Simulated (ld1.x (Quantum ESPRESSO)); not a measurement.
# Pseudopotential generation for bismuth: ultrasoft, PBE

Task: generate the file, and judge it by its errors in other configurations, its logarithmic derivatives, its ghosts and its cutoff.

Program: ld1.x (Quantum ESPRESSO) 7.5. Reference atom: PBE, scalar-relativistic, spherical and spin-unpolarised. All values are calculated.

## 1. The design

Typed settings, in words:

* element: bismuth (Bi, Z = 83)
* type: ultrasoft
* frozen core: [Xe] 4f14
* valence charge: 15
* reference configuration: 5d10 6s2 6p3
* partial waves: 6s (bound): rcut 1.60, rcutus 2.00 bohr; 6s channel at 2.05 Ry: rcut 1.60, rcutus 2.00 bohr; 6p (bound): rcut 1.90, rcutus 2.50 bohr; 6p channel at 0.05 Ry: rcut 1.90, rcutus 2.50 bohr; 5d (bound): rcut 1.00, rcutus 1.30 bohr; 5d channel at -1.5 Ry: rcut 1.00, rcutus 1.30 bohr; 5f channel at 0.4 Ry: rcut 2.30, rcutus 2.50 bohr
* local potential: all-electron potential smoothed inside 1.15 bohr (lloc = -1)
* core correction: not asked for
* augmentation charge: PSQ, inside the norm-conserving radii

An earlier all-electron run gives the scale for the radii.

All-electron outer shells of the reference configuration (PBE, scalar-relativistic, ld1.x):

```tsv
shell	level (eV)	outermost node (bohr)	outermost maximum (bohr)
4f	-152.59	–	0.34
5p	-95.86	0.48	0.86
5d	-27.08	0.51	1.03
6s	-14.48	0.98	1.88
6p	-4.57	1.14	2.44
```

## 2. Generation

Input file Bi.in:

```
 &input
   title='Bi', zed=83., rel=1, dft='PBE', iswitch=3,
   config='[Xe] 4f14 5d10 5f-2 6s2 6p3',
   nld=4, rlderiv=2.70, eminld=-4.0, emaxld=5.0, deld=0.02
 /
 &inputp
   pseudotype=3, tm=.true., lloc=-1, rcloc=1.15,
   nlcc=.false.,
   which_augfun='PSQ', rmatch_augfun_nc=.true.,
   file_pseudopw='Bi.UPF', file_wfcaegen='ae.wfc', file_wfcncgen='nc.wfc', file_beta='beta', file_chi='chi', file_wfcusgen='us.wfc'
 /
7
6S  1  0   2.00   0.00  1.60  2.00  0.0
6S  1  0   0.00   2.05  1.60  2.00  0.0
6P  2  1   3.00   0.00  1.90  2.50  0.0
6P  2  1   0.00   0.05  1.90  2.50  0.0
5D  3  2  10.00   0.00  1.00  1.30  0.0
5D  3  2   0.00  -1.50  1.00  1.30  0.0
5F  4  3  -2.00   0.40  2.30  2.50  0.0
 &test
   configts(1)='5d10 6s2 6p3'
 /
```

On the command line:

```
$ ld1.x < Bi.in > Bi.out
```

What the program wrote to Bi.out (without the banner and most projector matrices):

```text
     Program LD1 v.7.5

     !!!!!!!!!!!!!!!!!!! WARNING !!!!!!!!!!!!!!!!!!!!!!!
     Message from routine ld1_readin:
     US requires at least two energies per channel 5F
     !!!!!!!!!!!!!!!!!!!!!!!!!!!!!!!!!!!!!!!!!!!!!!!!!!!
     --------------------------- All-electron run ----------------------------

     Bi
     scalar relativistic calculation

     atomic number is 83.00
     dft =PBE   lsd =0 sic =0 latt =0  beta=0.20 tr2=1.0E-14
     Exchange-correlation= PBE
                           (   1   4   3   4   0   0   0)
     mesh =1283 r(mesh) = 100.09897 a.u. xmin = -7.00 dx = 0.01250
     1 Ry =  13.60569312 eV, c = 137.03599908

     n l     nl                  e(Ry)          e(Ha)          e(eV)
     1 0     1S 1( 2.00)     -6665.5073     -3332.7537    -90688.8472
     2 0     2S 1( 2.00)     -1197.5885      -598.7943    -16294.0217
     2 1     2P 1( 6.00)     -1024.1629      -512.0815    -13934.4465
     3 0     3S 1( 2.00)      -289.0843      -144.5421     -3933.1922
     3 1     3P 1( 6.00)      -239.5522      -119.7761     -3259.2741
     4 0     4S 1( 2.00)       -66.3549       -33.1775      -902.8047
     4 1     4P 1( 6.00)       -50.1307       -25.0653      -682.0624
     3 2     3D 1(10.00)      -189.8837       -94.9419     -2583.5000
     5 0     5S 1( 2.00)       -11.5973        -5.7987      -157.7897
     5 1     5P 1( 6.00)        -7.0454        -3.5227       -95.8579
     4 2     4D 1(10.00)       -31.6089       -15.8044      -430.0605
     4 3     4F 1(14.00)       -11.2154        -5.6077      -152.5933
     5 2     5D 1(10.00)        -1.9905        -0.9953       -27.0822
     6 0     6S 1( 2.00)        -1.0640        -0.5320       -14.4766
     6 1     6P 1( 3.00)        -0.3359        -0.1680        -4.5707

     final scf error:  3.7E-15 reached in  29 iterations

     Etot =  -43061.551493 Ry,  -21530.775746 Ha, -585882.255012 eV

     Ekin =   48864.622193 Ry,   24432.311096 Ha,  664837.054127 eV
     Encl = -107661.855134 Ry,  -53830.927567 Ha,-1464814.162009 eV
     Eh   =   16524.784288 Ry,    8262.392144 Ha,  224831.143949 eV
     Exc  =    -789.102840 Ry,    -394.551420 Ha,  -10736.291080 eV

     normalization and overlap integrals

     s(1S/1S) =  1.000000  <r> =   0.0158  <r2> =    0.0003  r(max) =   0.0096
     s(2S/2S) =  1.000000  <r> =   0.0665  <r2> =    0.0052  r(max) =   0.0561
     s(2P/2P) =  1.000000  <r> =   0.0605  <r2> =    0.0045  r(max) =   0.0471
     s(3S/3S) =  1.000000  <r> =   0.1716  <r2> =    0.0337  r(max) =   0.1582
     s(3P/3P) =  1.000000  <r> =   0.1737  <r2> =    0.0350  r(max) =   0.1582
     s(4S/4S) =  1.000000  <r> =   0.3770  <r2> =    0.1603  r(max) =   0.3565
     s(4P/4P) =  1.000000  <r> =   0.4026  <r2> =    0.1841  r(max) =   0.3748
     s(3D/3D) =  1.000000  <r> =   0.1575  <r2> =    0.0290  r(max) =   0.1295
     s(5S/5S) =  1.000000  <r> =   0.8309  <r2> =    0.7730  r(max) =   0.7739
     s(5P/5P) =  1.000000  <r> =   0.9481  <r2> =    1.0130  r(max) =   0.8553
     s(4D/4D) =  1.000000  <r> =   0.4225  <r2> =    0.2059  r(max) =   0.3795
     s(4F/4F) =  1.000000  <r> =   0.4410  <r2> =    0.2322  r(max) =   0.3434
     s(5D/5D) =  1.000000  <r> =   1.2346  <r2> =    1.7660  r(max) =   1.0316
     s(6S/6S) =  1.000000  <r> =   2.1725  <r2> =    5.3476  r(max) =   1.8798
     s(6P/6P) =  1.000000  <r> =   3.0603  <r2> =   10.8777  r(max) =   2.4441

     ------------------------ End of All-electron run ------------------------

     --------------------- Generating US pseudopotential ---------------------

      Generating local potential from pseudized AE potential:
      Matching radius rcloc =   1.1500

      Local pseudo, rcloc= 1.140 Estimated cut-off energy=    19.33 Ry
      Wfc-us  6S rcutus= 1.976  Estimated cut-off energy=    11.66 Ry
      Wfc-us  6S rcutus= 1.976  Estimated cut-off energy=    17.57 Ry
      Wfc-us  6P rcutus= 2.475  Estimated cut-off energy=    12.24 Ry
      Wfc-us  6P rcutus= 2.475  Estimated cut-off energy=    12.86 Ry
      Wfc-us  5D rcutus= 1.292  Estimated cut-off energy=    68.87 Ry
      Wfc-us  5D rcutus= 1.292  Estimated cut-off energy=    70.14 Ry
      Wfc-us  5F rcutus= 2.475  Estimated cut-off energy=    23.48 Ry

     Q pseudized with Bessel functions
     Expected ecutrho=     427.4177 due to l1=  2   l2=  3

     ------------------- End of pseudopotential generation -------------------

     [... the all-electron block is printed once more ...]


     Computing logarithmic derivative in   2.68432
     Computing logarithmic derivative in   2.68432
     Computing the partial wave expansion
     R is outside the sphere for l=    0 j= 0.00
     R is outside the sphere for l=    0 j= 0.00
     R is outside the sphere for l=    1 j= 0.00
     R is outside the sphere for l=    1 j= 0.00
     R is outside the sphere for l=    2 j= 0.00
     R is outside the sphere for l=    2 j= 0.00
     R is outside the sphere for l=    3 j= 0.00

     ---------------------- Testing the pseudopotential ----------------------

     Bi
     scalar relativistic calculation

     atomic number is 83.00   valence charge is 15.00
     dft =PBE   lsd =0 sic =0 latt =0  beta=0.20 tr2=1.0E-14
     mesh =1283 r(mesh) = 100.09897 xmin = -7.00 dx = 0.01250

     n l     nl             e AE (Ry)        e PS (Ry)    De AE-PS (Ry)
     3 2     5D   1(10.00)       -1.99050       -1.99052        0.00002
     1 0     6S   1( 2.00)       -1.06401       -1.06402        0.00000
     2 1     6P   1( 3.00)       -0.33594       -0.33594        0.00000

     eps = 5.0E-15  iter =  4

     Etot =  -43061.551493 Ry,  -21530.775746 Ha, -585882.255012 eV
     Etotps =  -141.905703 Ry,     -70.952852 Ha,   -1930.725448 eV

     Ekin =      89.323099 Ry,      44.661550 Ha,    1215.302677 eV
     Encl =    -357.994487 Ry,    -178.997243 Ha,   -4870.763127 eV
     Ehrt =     123.658039 Ry,      61.829019 Ha,    1682.453328 eV
     Ecxc =     -15.939917 Ry,      -7.969959 Ha,    -216.873621 eV
     Epseu=      19.047563 Ry,       9.523781 Ha,     259.155296 eV

     ---------------------- End of pseudopotential test ----------------------
```

It took 3.8 s on 1 thread of Neoverse-N1, shared host. (Generation and the later configuration tests together.)

All-electron and pseudo partial waves u(r) = r·R(r), from the program's wave files:

```csv
r (bohr),6p AE,6p PS
0.125,-0.1262,0.0053
0.250,0.1267,0.0210
0.375,0.1404,0.0464
0.500,-0.0644,0.0805
0.625,-0.2324,0.1217
0.750,-0.2871,0.1685
0.875,-0.2452,0.2190
1.000,-0.1449,0.2714
1.125,-0.0195,0.3240
1.250,0.1092,0.3752
1.375,0.2285,0.4238
1.500,0.3326,0.4684
1.625,0.4192,0.5085
1.750,0.4887,0.5435
1.875,0.5423,0.5730
2.000,0.5819,0.5969
2.125,0.6092,0.6152
2.250,0.6262,0.6277
2.375,0.6345,0.6346
2.500,0.6356,0.6356
2.625,0.6308,0.6308
2.750,0.6213,0.6213
2.875,0.6081,0.6081
3.000,0.5919,0.5919
3.125,0.5735,0.5735
3.250,0.5535,0.5535
```

## 3. Configuration tests

Input file Bi.test.in:

```
 &input
   title='Bi', zed=83., rel=1, dft='PBE', iswitch=2,
   config='[Xe] 4f14 5d10 5f-2 6s2 6p3'
 /
 &test
   file_pseudo='Bi.UPF', nconf=8,
   configts(1)='5d10 6s2 6p3',
   configts(2)='5d10 6s2 6p2',
   configts(3)='5d10 6s2 6p1',
   configts(4)='5d10 6s2 6p0',
   configts(5)='5d9 6s2 6p3',
   configts(6)='5d10 6s1 6p0',
   configts(7)='5d10 6s2 6p3.3',
   configts(8)='5d10 6s1 6p4'
 /
```

On the command line:

```
$ ld1.x < Bi.test.in > Bi.test.out
```

Bi.test.out, the pseudopotential blocks:

```text
     ---------------------- Testing the pseudopotential ----------------------

     Bi
     scalar relativistic calculation

     atomic number is 83.00   valence charge is 15.00
     dft =PBE   lsd =0 sic =0 latt =0  beta=0.20 tr2=1.0E-14
     mesh =1283 r(mesh) = 100.09897 xmin = -7.00 dx = 0.01250

     n l     nl             e AE (Ry)        e PS (Ry)    De AE-PS (Ry)
     3 2     5D   1(10.00)       -1.99050       -1.99052        0.00002
     1 0     6S   1( 2.00)       -1.06401       -1.06402        0.00000
     2 1     6P   1( 3.00)       -0.33594       -0.33594        0.00000

     eps = 5.0E-15  iter =  4

     Etot =  -43061.551493 Ry,  -21530.775746 Ha, -585882.255013 eV
     Etotps =  -141.905703 Ry,     -70.952852 Ha,   -1930.725448 eV

     Ekin =      89.323099 Ry,      44.661550 Ha,    1215.302677 eV
     Encl =    -357.994487 Ry,    -178.997243 Ha,   -4870.763127 eV
     Ehrt =     123.658039 Ry,      61.829019 Ha,    1682.453328 eV
     Ecxc =     -15.939917 Ry,      -7.969959 Ha,    -216.873621 eV
     Epseu=      19.047563 Ry,       9.523781 Ha,     259.155296 eV

     ---------------------- End of pseudopotential test ----------------------

     ---------------------- Testing the pseudopotential ----------------------

     Bi
     [...]
     n l     nl             e AE (Ry)        e PS (Ry)    De AE-PS (Ry)
     3 2     5D   1(10.00)       -2.58649       -2.58716        0.00067
     1 0     6S   1( 2.00)       -1.62502       -1.62494       -0.00008
     2 1     6P   1( 2.00)       -0.84073       -0.84060       -0.00013

     eps = 8.2E-15  iter = 11

     Etot =  -43060.969920 Ry,  -21530.484960 Ha, -585874.342311 eV
     Etotps =  -141.323904 Ry,     -70.661952 Ha,   -1922.809675 eV
     dEtot_ae =       0.581573 Ry
     dEtot_ps =       0.581799 Ry,   Delta E=      -0.000226 Ry

     [...]
     ---------------------- End of pseudopotential test ----------------------

     ---------------------- Testing the pseudopotential ----------------------

     Bi
     [...]
     n l     nl             e AE (Ry)        e PS (Ry)    De AE-PS (Ry)
     3 2     5D   1(10.00)       -3.27313       -3.27506        0.00193
     1 0     6S   1( 2.00)       -2.25679       -2.25624       -0.00055
     2 1     6P   1( 1.00)       -1.41074       -1.41007       -0.00068

     eps = 7.6E-15  iter = 13

     Etot =  -43059.849300 Ry,  -21529.924650 Ha, -585859.095501 eV
     Etotps =  -140.203082 Ry,     -70.101541 Ha,   -1907.560103 eV
     dEtot_ae =       1.702193 Ry
     dEtot_ps =       1.702621 Ry,   Delta E=      -0.000429 Ry

     [...]
     ---------------------- End of pseudopotential test ----------------------

     ---------------------- Testing the pseudopotential ----------------------

     Bi
     [...]
     n l     nl             e AE (Ry)        e PS (Ry)    De AE-PS (Ry)
     3 2     5D   1(10.00)       -4.02884       -4.03257        0.00373
     1 0     6S   1( 2.00)       -2.93979       -2.93778       -0.00201
     2 1     6P   1( 0.00)       -2.02934       -2.02708       -0.00226

     eps = 7.8E-15  iter = 12

     Etot =  -43058.133641 Ry,  -21529.066820 Ha, -585835.752762 eV
     Etotps =  -138.487932 Ry,     -69.243966 Ha,   -1884.224299 eV
     dEtot_ae =       3.417852 Ry
     dEtot_ps =       3.417771 Ry,   Delta E=       0.000081 Ry

     [...]
     ---------------------- End of pseudopotential test ----------------------

     ---------------------- Testing the pseudopotential ----------------------

     Bi
     [...]
     n l     nl             e AE (Ry)        e PS (Ry)    De AE-PS (Ry)
     3 2     5D   1( 9.00)       -2.93266       -2.93266       -0.00000
     1 0     6S   1( 2.00)       -1.79075       -1.79383        0.00308
     2 1     6P   1( 3.00)       -0.94225       -0.94358        0.00132

     eps = 7.9E-15  iter = 21

     Etot =  -43059.102369 Ry,  -21529.551184 Ha, -585848.932980 eV
     Etotps =  -139.455695 Ry,     -69.727848 Ha,   -1897.391396 eV
     dEtot_ae =       2.449124 Ry
     dEtot_ps =       2.450008 Ry,   Delta E=      -0.000883 Ry

     [...]
     ---------------------- End of pseudopotential test ----------------------

     ---------------------- Testing the pseudopotential ----------------------

     Bi
     [...]
     n l     nl             e AE (Ry)        e PS (Ry)    De AE-PS (Ry)
     3 2     5D   1(10.00)       -4.95803       -4.96654        0.00852  !
     1 0     6S   1( 1.00)       -3.74284       -3.73571       -0.00713  !
     2 1     6P   1( 0.00)       -2.75312       -2.74731       -0.00581  !

     eps = 9.9E-15  iter = 11

     Etot =  -43054.796417 Ry,  -21527.398209 Ha, -585790.347524 eV
     Etotps =  -135.153650 Ry,     -67.576825 Ha,   -1838.859092 eV
     dEtot_ae =       6.755076 Ry
     dEtot_ps =       6.752053 Ry,   Delta E=       0.003023 Ry

     [...]
     ---------------------- End of pseudopotential test ----------------------

     ---------------------- Testing the pseudopotential ----------------------

     Bi
     [...]
     n l     nl             e AE (Ry)        e PS (Ry)    De AE-PS (Ry)
     3 2     5D   1(10.00)       -1.83530       -1.83523       -0.00007
     1 0     6S   1( 2.00)       -0.91510       -0.91510       -0.00000
     2 1     6P   1( 3.30)       -0.20185       -0.20186        0.00001

     eps = 9.1E-15  iter = 10

     Etot =  -43061.631878 Ry,  -21530.815939 Ha, -585883.348711 eV
     Etotps =  -141.986131 Ry,     -70.993065 Ha,   -1931.819722 eV
     dEtot_ae =      -0.080385 Ry
     dEtot_ps =      -0.080428 Ry,   Delta E=       0.000042 Ry

     [...]
     ---------------------- End of pseudopotential test ----------------------

     ---------------------- Testing the pseudopotential ----------------------

     Bi
     [...]
     n l     nl             e AE (Ry)        e PS (Ry)    De AE-PS (Ry)
     3 2     5D   1(10.00)       -2.10951       -2.11126        0.00175
     1 0     6S   1( 1.00)       -1.13925       -1.13826       -0.00099
     2 1     6P   1( 4.00)       -0.38533       -0.38534        0.00001

     eps = 6.3E-15  iter = 14

     Etot =  -43060.810449 Ry,  -21530.405225 Ha, -585872.172598 eV
     Etotps =  -141.164970 Ry,     -70.582485 Ha,   -1920.647265 eV
     dEtot_ae =       0.741044 Ry
     dEtot_ps =       0.740733 Ry,   Delta E=       0.000311 Ry

     [...]
     ---------------------- End of pseudopotential test ----------------------
```

Energies count from the reference configuration 5d10 6s2 6p3; the error is all-electron less pseudo. The frozen-core shift comes from a second all-electron run, not shown, with the core orbitals held at their reference shape; it is that run's ΔE less the relaxed one.

```csv
valence configuration,charge,ΔE all-electron (eV),error AE − PS (meV),frozen-core shift (meV)
5d10 6s2 6p2,+1,7.913,-3.1,+3.3
5d10 6s2 6p1,+2,23.160,-5.8,+10
5d10 6s2 6p0,+3,46.502,+1.1,+23
5d9 6s2 6p3,+1,33.322,-12,+76
5d10 6s1 6p0,+4,91.907,+41,+53
5d10 6s2 6p3.3,-0.3,-1.094,+0.6,-0.4
5d10 6s1 6p4,0,10.082,+4.2,+2.2
```

## 4. Scattering by logarithmic derivatives

Taken from the files of the generation run. The phase is arctan(r·u′/u) with u = r·R, unwrapped, with energies in Ry. A pole is an energy at which the radial function vanishes at the test radius. The pseudo phase is shifted by a multiple of π to meet the all-electron one at the reference energy. Levels narrower than the energy grid can be missing from the poles. The last column is the largest difference on the grid between −1 and +1 Ry.

| channel | radius (bohr) | reference (Ry) | poles AE | poles PS | window around the reference with phases within 0.05 rad (Ry) | largest difference near zero (rad) |
| --- | --- | --- | --- | --- | --- | --- |
| s | 2.68 | -1.06 | -0.06 | -0.06 | the whole range | 0.000 |
| p | 2.68 | -0.34 | 1.62 | 1.61 | below 4.1 | 0.000 |
| d | 2.68 | -1.99 | -1.90, 4.30 | -1.90, 4.27 | the whole range | 0.002 |
| f | 2.68 | 0.40 | 2.62 | -0.09, 3.14 | -0.1 to 1.1 | 3.140 |

Phases (rad) along the scan:

```csv
E (Ry),f AE,f PS,p AE,p PS
-4.00,1.401,4.542,1.360,1.360
-3.52,1.391,4.533,1.341,1.341
-3.04,1.380,4.522,1.317,1.317
-2.56,1.367,4.509,1.283,1.283
-2.08,1.351,4.492,1.232,1.232
-1.60,1.331,4.472,1.145,1.145
-1.12,1.303,4.444,0.967,0.966
-0.64,1.264,4.403,0.449,0.449
-0.16,1.202,4.328,-0.705,-0.705
0.32,1.089,1.089,-1.243,-1.243
0.80,0.804,0.813,-1.431,-1.431
1.28,-0.209,-0.085,-1.526,-1.526
1.76,-1.181,-1.067,-1.587,-1.588
2.24,-1.462,-1.375,-1.636,-1.638
2.72,-1.592,-1.504,-1.681,-1.685
3.20,-1.687,-1.579,-1.730,-1.738
3.68,-1.790,-1.634,-1.791,-1.810
4.16,-1.957,-1.681,-1.883,-1.937
4.64,-2.397,-1.730,-2.055,-2.258
```

## 5. Cutoff and ghost test in a Bessel basis

This step uses the generator's waves and projectors in a separate script. Basis: spherical Bessel functions vanishing at 20 bohr, q² up to the cutoff; potential fixed at the reference.

All-electron valence levels (Ry): 6s -1.0640, 6p -0.3359, 5d -1.9905. The lowest levels of each channel (Ry) by cutoff; the last column sums, over occupied levels, occupation times the distance from the level at 400 Ry. A positive value at high cutoff is not a bound level.

```csv
cutoff (Ry),s #1,s #2,p #1,p #2,d #1,f #1,Σ f·Δε (mRy)
8,-2.1359,-1.0516,-0.3359,0.0221,-0.2360,0.1073,17571.4
18,-27.8562,-1.0638,-0.9724,-0.3358,-1.1038,0.1073,8868.7
35,-38.5662,-1.0640,-16.1381,-0.3360,-1.8386,-0.0088,1520.3
60,-40.4021,-1.0641,-20.5998,-0.3360,-1.9885,-0.0805,21.4
70,-40.4988,-1.0641,-21.0265,-0.3360,-1.9899,-0.0875,7.0
100,-40.5601,-1.0641,-21.3309,-0.3360,-1.9903,-0.0931,3.0
120,-40.5655,-1.0641,-21.3532,-0.3360,-1.9905,-0.0935,1.0
160,-40.5667,-1.0641,-21.3586,-0.3360,-1.9906,-0.0936,0.5
400,-40.5667,-1.0641,-21.3589,-0.3360,-1.9906,-0.0936,0.0
```

The sum stays within 10 mRy from 70 Ry and within 1 mRy from 120 Ry. The sum leaves out empty levels, which can need more. Ghost test: ghost states, bound below the all-electron valence or empty levels of the same l: s at -551.9 eV, p at -290.6 eV, f at -1.27 eV.

## 6. What came out

```
                                                quantity                                            value
               cutoffs for 10 and 1 mRy, occupied levels                                 70 Ry and 120 Ry
                                            bound ghosts  s at -551.94 eV, p at -290.60 eV, f at -1.27 eV
                            largest test error (AE − PS)                        +41 meV, for 5d10 6s1 6p0
largest phase difference near zero energy, channels read                                        3.140 rad
         lowest eigenvalue of the overlap (Bessel basis)                                        0.223 (s)
               density cutoff estimated by the generator                                           427 Ry
```

What this shows: A bound ghost (s, p, f) makes it unfit for use: electrons can fall into a state that the atom doesn't have. By total energies transferability is fair: the largest error is 41 meV on 91.9 eV, for 5d10 6s1 6p0. That test lies far up in energy; among those under 40 eV, nearer to bonding, the largest error is 12 meV. By its cutoff, 70 Ry for the looser tolerance, it is of middling hardness. The slowest occupied level is 5d: taken alone it needs 70 Ry to come within 1 mRy, against 12 Ry for 6s. Of the channels read, f scatters worst near zero energy, by up to 3.14 rad. A step near π is an extra or missing state, not a misfit of shape. The pseudo curves have a pole with no partner nearby in the atom's: f at -0.09 Ry.
